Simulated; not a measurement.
# Si3Ni: magnetic order and moments

Aim, for Si3Ni: relax the cell, then find which magnetic order is lowest, then follow the energy without spin against volume.

Program: an electronic-structure code. Level of theory: DFT PBE, scalar-relativistic, plane waves, PAW. These are calculated values, not measurements.

### Step 1. The system as given

The structure is cubic, space group Fm-3m (No. 225). The conventional cell has a = 5.846 Å, b = 5.846 Å, c = 5.846 Å, α = 90.00°, β = 90.00°, γ = 90.00°. Si (site symmetry -43m) has 4 Si at 2.53 Å and 4 Ni at 2.53 Å as nearest neighbours. Around Si (site symmetry m-3m) lie 8 Si at 2.53 Å. Ni (site symmetry m-3m) has 8 Si at 2.53 Å as nearest neighbours.

As a file:

```
CELL_PARAMETERS angstrom
0.00000 2.92291 2.92291
2.92291 0.00000 2.92291
2.92291 2.92291 0.00000
ATOMIC_POSITIONS crystal
Si 0.25000 0.25000 0.25000
Si 0.75000 0.75000 0.75000
Si 0.50000 0.50000 0.50000
Ni 0.00000 0.00000 0.00000
```

This is a hypothetical structure, made by putting the elements on a prototype's sites.

### Step 2. Probe: one point at the start

The input, input.yaml:

```yaml
crystal:
  lattice:
    - [0.0, 2.9229053813, 2.9229053813]
    - [2.9229053813, 0.0, 2.9229053813]
    - [2.9229053813, 2.9229053813, 0.0]
  atoms:
    - { symbol: Si, position: [0.25, 0.25, 0.25] }
    - { symbol: Si, position: [0.75, 0.75, 0.75] }
    - { symbol: Si, position: [0.5, 0.5, 0.5] }
    - { symbol: Ni, position: [0.0, 0.0, 0.0], spin: 1.0 }
basis:
  ecutwfc: 420
kpoints:
  mp_grid: { grid: [6, 6, 6] }
hamiltonian:
  xc: pbe
scf:
  occupations: { method: gaussian, width: 0.1 }
  lower_state_search: "off"
output:
  forces: true
  stress: true
  eigenvalues: true
  populations: true
magnetization:
  spin_polarized: true
```

Command:

```
dft run input.yaml --threads 1 --pin off --max-ram 2560MiB --backend cpu --events-out ev --progress --plain --runs-dir out
```

What it wrote (excerpt; [...] marks lines left out):

```text
Warning: RAYON_NUM_THREADS=1 ignored (pool sized by the plan → 1); use --threads N
[...]
Pseudopotentials: kind: paw
Pseudopotential: Si, paw, valence charge 4, recommended cutoff 420 eV (normal), Si.paw
Pseudopotential: Ni, paw, valence charge 18, recommended cutoff 420 eV (normal), Ni.paw
Functional definition: PBE
[...]
Crystal: 4 atoms, lattice volume = 49.943 Å³
Basis set: ecut = 420 eV, 941 PW (Γ), exchange–correlation on 60×60×60 points (8 copies of the dense FFT grid, shifted against one another)
Bands: 20, of which v1, the nominal top of the filled ones, is band 15 counted from 1 (14 counted from 0)
Symmetry: 48 space group operations
Space group: Fm-3m (ITA 225), of the structure as read, at distance tolerance 3.7e-5 Å
Magnetic group: BNS 225.116 (UNI 1618), of the structure as read, at distance tolerance 3.7e-5 Å
k-points: 16 of 216
[...]
WARN: the starting moments were not kept: the SCF closed with an absolute magnetisation of 1.0e-5 μB, where they sum to 1 μB in size (1 site). That is at most 0.1 of that sum. Measured as dr2_m measures the in/out step, that magnetisation stands 1.7e-11 eV from none, at or under the [...]
  atom   1  Si     0.00000000     0.00000000     0.00000000
  atom   2  Si     0.00000000     0.00000000     0.00000000
  atom   3  Si     0.00000000    -0.00000000    -0.00000000
  atom   4  Ni    -0.00000000    -0.00000000    -0.00000000
[...]
--- Stress (GPa, compression-positive) ---
        9.884034       0.000000       0.000000
        0.000000       9.884034      -0.000000
       -0.000000      -0.000000       9.884034
  P = ⅓ Tr σ = 9.8840 GPa (98.840 kbar)
--- Band table (eV; the first three rows and the last of 32) ---
  k-point 0 ↑: bands = ["-89.8987", "-50.3125", "-50.3125", "-50.3125", "-0.9502", "9.0518", "9.0518", "9.0518", "10.9351", "10.9351", "10.9939", "11.3923", "11.3923", "11.3923", "13.4685", "14.0484", "14.0484", "14.0484", "15.6209", "15.6209"]
[...]
--- Löwdin populations: 4 sites ---
  site symbol       q [e]    m [muB]
     0     Si      4.0195     0.0000
     1     Si      4.0195     0.0000
     2     Si      3.9978     0.0000
     3     Ni     17.4573    -0.0000
  spilling = 0.016866 (of n_electrons = 30.000000)
```

Run time: 4.6 s. Hardware: 1 thread of Arm Neoverse V1, shared host; peak memory 0.31 GiB.

By site:

| atom | Löwdin electrons |
| --- | --- |
| Si1 | 4.02 |
| Si2 | 4.02 |
| Si3 | 4.00 |
| Ni4 | 17.46 |

The Löwdin counts miss 0.51 of the 30 electrons, which the atomic orbitals do not span, so they are no charges.

Read-out: pressure 9.9 GPa, largest force 0.00 eV/Å, gap on this mesh none (metal). Stress or forces are large, so a loose relaxation on a coarse mesh comes first.

### Step 3. Rough relaxation on the coarse mesh

Changes to input.yaml since step 2:

```diff
@@ -9,3 +9,3 @@
     - { symbol: Si, position: [0.5, 0.5, 0.5] }
-    - { symbol: Ni, position: [0.0, 0.0, 0.0], spin: 1.0 }
+    - { symbol: Ni, position: [0.0, 0.0, 0.0] }
 basis:
@@ -18,3 +18,2 @@
   occupations: { method: gaussian, width: 0.1 }
-  lower_state_search: "off"
 output:
@@ -23,4 +22,6 @@
   eigenvalues: true
-  populations: true
-magnetization:
-  spin_polarized: true
+relax:
+  adjacent_minimum: "off"
+  f_tol: 0.05
+  max_steps: 80
+  cell: { stress_tol: 0.5 }
```

Command:

```
dft run input.yaml --threads 1 --pin off --max-ram 2560MiB --backend cpu --events-out ev --progress --plain --runs-dir out
```

What it wrote:

```text
Warning: RAYON_NUM_THREADS=1 ignored (pool sized by the plan → 1); use --threads N
Engine: dft, aarch64-unknown-linux-gnu
[... 4 set-up lines as earlier in the session ...]
  parameter kappa = 0.804
  parameter beta = 0.06672455060314922
  exchange = pbe_x(kappa = kappa, mu = beta*pi^2/3)
  correlation = pbe_c(beta = beta)
Crystal: 4 atoms, lattice volume = 49.943 Å³
Basis set: ecut = 420 eV, 941 PW (Γ), exchange–correlation on 60×60×60 points (8 copies of the dense FFT grid, shifted against one another)
Bands: 19, of which v1, the nominal top of the filled ones, is band 15 counted from 1 (14 counted from 0)
[... 2 set-up lines as earlier in the session ...]
k-points: 16 of 216
Non-local potential: Si, projectors of the file, l = 0: 2, l = 1: 2, l = 2: 2
Non-local potential: Ni, projectors of the file, l = 0: 3, l = 1: 2, l = 2: 3, l = 3: 1
PAW form: soft (Blöchl's): semilocal exchange-correlation on the pseudo side does not see the compensation charge
PAW one-centre angular grid: Si, 110 points (default); XC on 64 Gauss nodes
PAW one-centre angular grid: Ni, 590 points (default); XC on 64 Gauss nodes
Initial density: superposition of atomic densities (neutral atoms: chi_scale 0, normalization atom), corrected by the library's trained network
Initial wavefunctions: pseudopotential atomic-orbital guess
Functional: x = pbe(κ = 0.804, μ = 0.2195149727645171), c = pbe(β = 0.06672455060314922)
SCF iter   1: F=—  HF=-7745.900705 eV  |F-HF|=—  |Δ(HF+E_count)|=         —  Δρ=8.59e-3  dr2=3.09e-2  ethr=1.77e-3  ⟨swp⟩=5.5  Hψ=1493  notcnv=0
preconditioner: auto → Kerker (q_TF=auto, 2.506 Å⁻¹)  [metal: Δε(μ)=0.027 eV  Ē_g=7.061 eV  σ=0.100 eV  W_gap=0.15  n_scr=14 (ndim 8)  ℏωp=24.6 eV  f_vac=0.000  D(μ)=3.58/eV (n_scr^D=50)]
SCF iter   2: F=—  HF=-7745.898574 eV  |F-HF|=—  |Δ(HF+E_count)|=   2.13e-3  Δρ=3.16e-3  dr2=5.08e-3  ethr=1.03e-4  ⟨swp⟩=1.0  Hψ=432  notcnv=0
SCF iter   3: F=—  HF=-7745.897812 eV  |F-HF|=—  |Δ(HF+E_count)|=   7.62e-4  Δρ=1.04e-3  dr2=6.42e-4  ethr=1.69e-5  ⟨swp⟩=2.1  Hψ=500  notcnv=0
SCF iter   4: F=—  HF=-7745.897726 eV  |F-HF|=—  |Δ(HF+E_count)|=   8.63e-5  Δρ=2.79e-4  dr2=2.91e-5  ethr=2.14e-6  ⟨swp⟩=2.1  Hψ=434  notcnv=0
SCF iter   5: F=—  HF=-7745.897721 eV  |F-HF|=—  |Δ(HF+E_count)|=   5.22e-6  Δρ=2.14e-5  dr2=2.50e-7  ethr=9.71e-8  ⟨swp⟩=2.2  Hψ=473  notcnv=0
SCF iter   6: F=-7745.897721 eV  HF=-7745.897721 eV  |F-HF|=1.18e-7  |Δ(HF+E_count)|=   1.57e-8  Δρ=1.48e-5  dr2=9.96e-8  ethr=3.33e-10  ⟨swp⟩=5.1  Hψ=1411  notcnv=0
SCF 1 converged in 6 iterations: F = -7745.897721 eV  dr2 = 9.96e-8
relax step   1: F+E_penalty+E_count = -7745.89772055 eV  Δ(F+E_penalty+E_count) = +0.000e0 eV  max|allowed force component| = 4.048e-18 eV/Å  Δτ_max = 0.0000 Å  P = +9.885 GPa  Ω = 49.943 Å³  (6 SCF iters, dr2 threshold 1.00e-7 eV, accepted)
Crystal: 4 atoms, lattice volume = 52.184 Å³
Basis set: ecut = 420 eV, 965 PW (Γ), exchange–correlation on 60×60×60 points (8 copies of the dense FFT grid, shifted against one another)
Initial density: handed on by an earlier stage of this run
Initial wavefunctions: those handed on with the density
iter 1 solved again at ethr=4.94e-5 eV; its pass at ethr=3.10e-3 eV (dr2=1.48e-2 eV) is discarded
SCF iter   1: F=—  HF=-7745.992368 eV  |F-HF|=—  |Δ(HF+E_count)|=         —  Δρ=6.58e-3  dr2=1.54e-2  ethr=4.94e-5  ⟨swp⟩=1.0  Hψ=1774  notcnv=0
preconditioner: auto → Kerker (q_TF=auto, 2.488 Å⁻¹)  [metal: Δε(μ)=0.039 eV  Ē_g=6.796 eV  σ=0.100 eV  W_gap=0.21  n_scr=14 (ndim 8)  ℏωp=24.1 eV  f_vac=0.000  D(μ)=3.64/eV (n_scr^D=50)]
SCF iter   2: F=—  HF=-7745.990811 eV  |F-HF|=—  |Δ(HF+E_count)|=   1.56e-3  Δρ=1.61e-3  dr2=1.11e-3  ethr=4.94e-5  ⟨swp⟩=1.2  Hψ=315  notcnv=0
SCF iter   3: F=—  HF=-7745.990513 eV  |F-HF|=—  |Δ(HF+E_count)|=   2.98e-4  Δρ=5.76e-4  dr2=1.48e-4  ethr=3.68e-6  ⟨swp⟩=1.0  Hψ=304  notcnv=0
SCF iter   4: F=—  HF=-7745.990476 eV  |F-HF|=—  |Δ(HF+E_count)|=   3.69e-5  Δρ=2.52e-4  dr2=2.73e-5  ethr=4.93e-7  ⟨swp⟩=2.6  Hψ=492  notcnv=0
SCF iter   5: F=—  HF=-7745.990472 eV  |F-HF|=—  |Δ(HF+E_count)|=   3.66e-6  Δρ=2.89e-5  dr2=4.87e-7  ethr=9.09e-8  ⟨swp⟩=1.4  Hψ=361  notcnv=0
SCF iter   6: F=-7745.990472 eV  HF=-7745.990472 eV  |F-HF|=2.03e-8  |Δ(HF+E_count)|=   2.33e-7  Δρ=5.54e-6  dr2=1.21e-8  ethr=1.33e-9  ⟨swp⟩=5.0  Hψ=1357  notcnv=0
SCF 2 converged in 6 iterations: F = -7745.990472 eV  dr2 = 1.21e-8
relax step   2: F+E_penalty+E_count = -7745.99047174 eV  Δ(F+E_penalty+E_count) = -9.275e-2 eV  max|allowed force component| = 4.510e-17 eV/Å  Δτ_max = 0.0000 Å  P = +3.664 GPa  Ω = 52.184 Å³  energy of the carried Pulay correction = -4.614e-4 eV  (6 SCF iters, dr2 threshold 4.00e-7 eV, accepted)
Crystal: 4 atoms, lattice volume = 53.600 Å³
Basis set: ecut = 420 eV, 1067 PW (Γ), exchange–correlation on 60×60×60 points (8 copies of the dense FFT grid, shifted against one another)
iter 1 solved again at ethr=7.33e-6 eV; its pass at ethr=3.10e-3 eV (dr2=2.20e-3 eV) is discarded
SCF iter   1: F=—  HF=-7746.007912 eV  |F-HF|=—  |Δ(HF+E_count)|=         —  Δρ=2.58e-3  dr2=2.32e-3  ethr=7.33e-6  ⟨swp⟩=1.1  Hψ=1814  notcnv=0
preconditioner: auto → Kerker (q_TF=auto, 2.477 Å⁻¹)  [metal: Δε(μ)=0.193 eV  Ē_g=6.629 eV  σ=0.100 eV  W_gap=0.50  n_scr=14 (ndim 8)  ℏωp=23.8 eV  f_vac=0.000  D(μ)=3.50/eV (n_scr^D=26)]
SCF iter   2: F=—  HF=-7746.007612 eV  |F-HF|=—  |Δ(HF+E_count)|=   3.00e-4  Δρ=6.99e-4  dr2=2.04e-4  ethr=7.33e-6  ⟨swp⟩=1.3  Hψ=319  notcnv=0
SCF iter   3: F=—  HF=-7746.007531 eV  |F-HF|=—  |Δ(HF+E_count)|=   8.08e-5  Δρ=2.76e-4  dr2=3.38e-5  ethr=6.81e-7  ⟨swp⟩=1.4  Hψ=371  notcnv=0
SCF iter   4: F=—  HF=-7746.007521 eV  |F-HF|=—  |Δ(HF+E_count)|=   9.96e-6  Δρ=1.25e-4  dr2=7.79e-6  ethr=1.13e-7  ⟨swp⟩=2.9  Hψ=569  notcnv=0
iter 5 did not close the SCF: its close was put off for the readings that it lacked (scf_convergence_deferred on its scf_iter line)
SCF iter   5: F=-7746.007520 eV  HF=-7746.007520 eV  |F-HF|=2.40e-7  |Δ(HF+E_count)|=   1.14e-6  Δρ=1.83e-5  dr2=1.78e-7  ethr=2.60e-8  ⟨swp⟩=1.2  Hψ=319  notcnv=0
SCF iter   6: F=-7746.007520 eV  HF=-7746.007520 eV  |F-HF|=6.06e-9  |Δ(HF+E_count)|=   7.43e-8  Δρ=2.21e-6  dr2=1.96e-9  ethr=5.94e-10  ⟨swp⟩=3.1  Hψ=1197  notcnv=0
SCF 3 converged in 6 iterations: F = -7746.007520 eV  dr2 = 1.96e-9
relax step   3: F+E_penalty+E_count = -7746.00751998 eV  Δ(F+E_penalty+E_count) = -1.705e-2 eV  max|allowed force component| = 3.816e-17 eV/Å  Δτ_max = 0.0000 Å  P = +0.333 GPa  Ω = 53.600 Å³  energy of the carried Pulay correction = -7.426e-4 eV  (6 SCF iters, dr2 threshold 4.00e-7 eV, accepted)
Initial wavefunctions: pseudopotential atomic-orbital guess (no wavefunctions were taken with the density)
iter 1 solved again at ethr=2.30e-7 eV; its pass at ethr=3.10e-3 eV (dr2=6.91e-5 eV) is discarded
SCF iter   1: F=—  HF=-7746.007936 eV  |F-HF|=—  |Δ(HF+E_count)|=         —  Δρ=6.47e-4  dr2=4.96e-6  ethr=2.30e-7  ⟨swp⟩=3.0  Hψ=2286  notcnv=0
preconditioner: auto → Kerker (q_TF=auto, 2.477 Å⁻¹)  [metal: Δε(μ)=0.190 eV  Ē_g=6.627 eV  σ=0.100 eV  W_gap=0.50  n_scr=14 (ndim 8)  ℏωp=23.8 eV  f_vac=0.000  D(μ)=3.53/eV (n_scr^D=26)]
SCF iter   2: F=—  HF=-7746.008266 eV  |F-HF|=—  |Δ(HF+E_count)|=   3.30e-4  Δρ=3.28e-4  dr2=1.27e-6  ethr=1.65e-8  ⟨swp⟩=1.0  Hψ=304  notcnv=0
SCF iter   3: F=—  HF=-7746.008385 eV  |F-HF|=—  |Δ(HF+E_count)|=   1.19e-4  Δρ=1.64e-5  dr2=3.58e-8  ethr=4.22e-9  ⟨swp⟩=1.1  Hψ=305  notcnv=0
iter 4 did not close the SCF: its close was put off for the readings that it lacked (scf_convergence_deferred on its scf_iter line)
SCF iter   4: F=-7746.008385 eV  HF=-7746.008385 eV  |F-HF|=7.64e-11  |Δ(HF+E_count)|=   1.50e-7  Δρ=8.77e-7  dr2=1.38e-10  ethr=1.19e-10  ⟨swp⟩=2.1  Hψ=455  notcnv=0
iter 5 did not close the SCF: its close was put off for the readings that it lacked (scf_convergence_deferred on its scf_iter line)
SCF iter   5: F=-7746.008385 eV  HF=-7746.008385 eV  |F-HF|=3.91e-11  |Δ(HF+E_count)|=  1.00e-10  Δρ=3.70e-7  dr2=5.10e-11  ethr=1.00e-12  ⟨swp⟩=2.2  Hψ=515  notcnv=0
SCF iter   6: F=-7746.008385 eV  HF=-7746.008385 eV  |F-HF|=7.28e-12  |Δ(HF+E_count)|=  9.09e-13  Δρ=1.16e-7  dr2=4.96e-12  ethr=1.00e-12  ⟨swp⟩=1.6  Hψ=685  notcnv=0
SCF 4 converged in 6 iterations: F = -7746.008385 eV  dr2 = 4.96e-12
relax step   4: F+E_penalty+E_count = -7746.00838485 eV  Δ(F+E_penalty+E_count) = -8.649e-4 eV  max|allowed force component| = 5.320e-17 eV/Å  Δτ_max = 0.0000 Å  P = +0.353 GPa  Ω = 53.600 Å³  stress off target by 3.53e-1 GPa  SCF on the basis re-selected at this cell (its energy is not comparable with the rows above)  (6 SCF iters)
basis re-selected at this cell: Δ(F+E_penalty+E_count) = -8.649e-4 eV, ΔP = +0.021 GPa vs the last step (what re-selecting the basis moved, of the pressure what is left beyond the Pulay correction that the steps carried, after the strain that the cell walked since its last selection, with what the two solves' SCF thresholds leave and, on support functions, any second-order correction that the steps lacked; it is no measure of the basis error at this ecutwfc). This SCF's stress stands 3.53e-1 GPa from its target on what of the cell is left free (relax.cell.stress_tol is 5.00e-1 GPa) and its largest allowed force component is 5.32e-17 eV/Å (relax.f_tol is 5.00e-2 eV/Å): within both
SCF converged after 6 iterations
Free energy (F): -7746.008385 eV
Harris-Foulkes:  -7746.008385 eV  (|F-HF|=7.28e-12)
Internal energy: -7745.990741 eV  (E = F + TS)
E sigma→0 (E₀):  -7745.999563 eV
Entropy (-TS):   -0.017644 eV (-4.411 meV/atom)
Fermi energy:    12.586639 eV
--- Per-component energies (eV) ---
  E_band       = -309.636965
  E_kinetic    = 407.527312
  E_local      = -5007.497441  (includes V_loc(G=0)·N_el)
  E_nonlocal   = 716.662079
  E_hartree    = 2182.749875
  E_xc         = -253.113684
  E_vxc        = -253.110659  (∫ρ·V_xc dr)
  E_paw        = -3170.316054  (= ΣΔE_a)
  E_vpaw       = -538.718795  (= ΣTr[D̂ρ^β])
  E_aug_tail   = 0.000581  (compensation charges beyond the density's cutoff)
  E_ewald      = -2622.003410
  E_smearing   = -0.017644  (= −TS)
  E_closure    = -0.000000  (closes the sum)
  Σ components = -7746.008385   (vs F -7746.008385, Δ=0.00e0)
--- Forces (eV/Å), atoms counted from 1 ---
  atom   1  Si    -0.00000000    -0.00000000    -0.00000000
  atom   2  Si     0.00000000     0.00000000     0.00000000
  atom   3  Si     0.00000000    -0.00000000    -0.00000000
  atom   4  Ni     0.00000000    -0.00000000     0.00000000
  max |Σ_I F_I| component: 1.45e-17 eV/Å
--- Stress (GPa, compression-positive) ---
        0.353422      -0.000000      -0.000000
       -0.000000       0.353422      -0.000000
       -0.000000      -0.000000       0.353422
  P = ⅓ Tr σ = 0.3534 GPa (3.534 kbar)
--- Band table (eV; the first three rows and the last of 16) ---
  k-point 0: bands = ["-90.8406", "-51.2536", "-51.2536", "-51.2536", "-1.4573", "8.2860", "8.2860", "8.2860", "9.5003", "10.0931", "10.0931", "10.4444", "10.4444", "10.4444", "11.8133", "12.9049", "12.9049", "12.9049", "14.4127"]
  k-point 1: bands = ["-90.8406", "-51.2536", "-51.2536", "-51.2536", "-1.1246", "6.3520", "8.1855", "8.1855", "9.2218", "9.6097", "9.6097", "10.7472", "11.1596", "11.1596", "12.0269", "12.5869", "12.5869", "13.9925", "14.1948"]
  k-point 2: bands = ["-90.8406", "-51.2538", "-51.2536", "-51.2536", "-0.1473", "3.7992", "7.9215", "7.9215", "8.6501", "9.6616", "9.6616", "10.2805", "11.1113", "11.1113", "11.9932", "11.9932", "12.7240", "15.2857", "15.5491"]
  k-point 15: bands = ["-90.8406", "-51.2538", "-51.2537", "-51.2537", "2.6744", "2.6944", "3.8573", "5.5015", "8.4547", "9.9838", "10.0127", "10.2214", "10.6517", "11.6239", "11.9489", "13.7082", "14.8877", "16.6265", "18.2077"]
--- Relaxed structure (3 steps of the walk, 3 accepted, 1 SCFs on fresh bases) ---
  F+E_penalty+E_count = -7746.00838485 eV   max|allowed force component| = 5.320e-17 eV/Å   (the final SCF, on the basis selected at the relaxed cell)
  cell:  # Å, volume = 53.5996 Å³
    - [-6.95836743242304e-34, 2.9925674746219504, 2.9925674746219504]
    - [2.9925674746219504, -3.4552991598073216e-34, 2.9925674746219504]
    - [2.9925674746219504, 2.9925674746219504, -3.757836874260498e-34]
  atoms:
    - { symbol: Si, position: [0.25, 0.25, 0.25] }
    - { symbol: Si, position: [0.7500000000000001, 0.7500000000000001, 0.7500000000000001] }
    - { symbol: Si, position: [0.5, 0.5, 0.5] }
    - { symbol: Ni, position: [6.940855937104769e-35, -1.0887448929772499e-34, -5.293582340165196e-35] }
```

Run time: 5.2 s. Hardware: 1 thread of Arm Neoverse V1, shared host; peak memory 0.31 GiB.

Relaxation path:

```csv
step,E - E(step 1) (eV/cell),largest force component (eV/Å),pressure (GPa),volume (Å³)
1,0.0000,0.0000,9.89,49.94
2,-0.0928,0.0000,3.66,52.18
3,-0.1098,0.0000,0.33,53.60
4,-0.1107,0.0000,0.35,53.60
```

Step 1 is the start. Step 4 repeats the geometry before it on a plane-wave basis chosen anew for that cell, so its energy need not be comparable with the rows above.

Lengths and angles in the start's conventional setting:

|  | before | after | change |
| --- | --- | --- | --- |
| a (Å) | 5.846 | 5.985 | +2.4 % |
| b (Å) | 5.846 | 5.985 | +2.4 % |
| c (Å) | 5.846 | 5.985 | +2.4 % |
| volume (Å³/atom) | 12.49 | 13.40 | +7.3 % |
| shortest distance (Å) | 2.531 | 2.592 | +2.4 % |
| space group (0.01 Å) | Fm-3m | Fm-3m | same |

Forces and stress were held to the start's 48 operations: a distortion of lower symmetry was not tested.

[end of part 1 of 4]
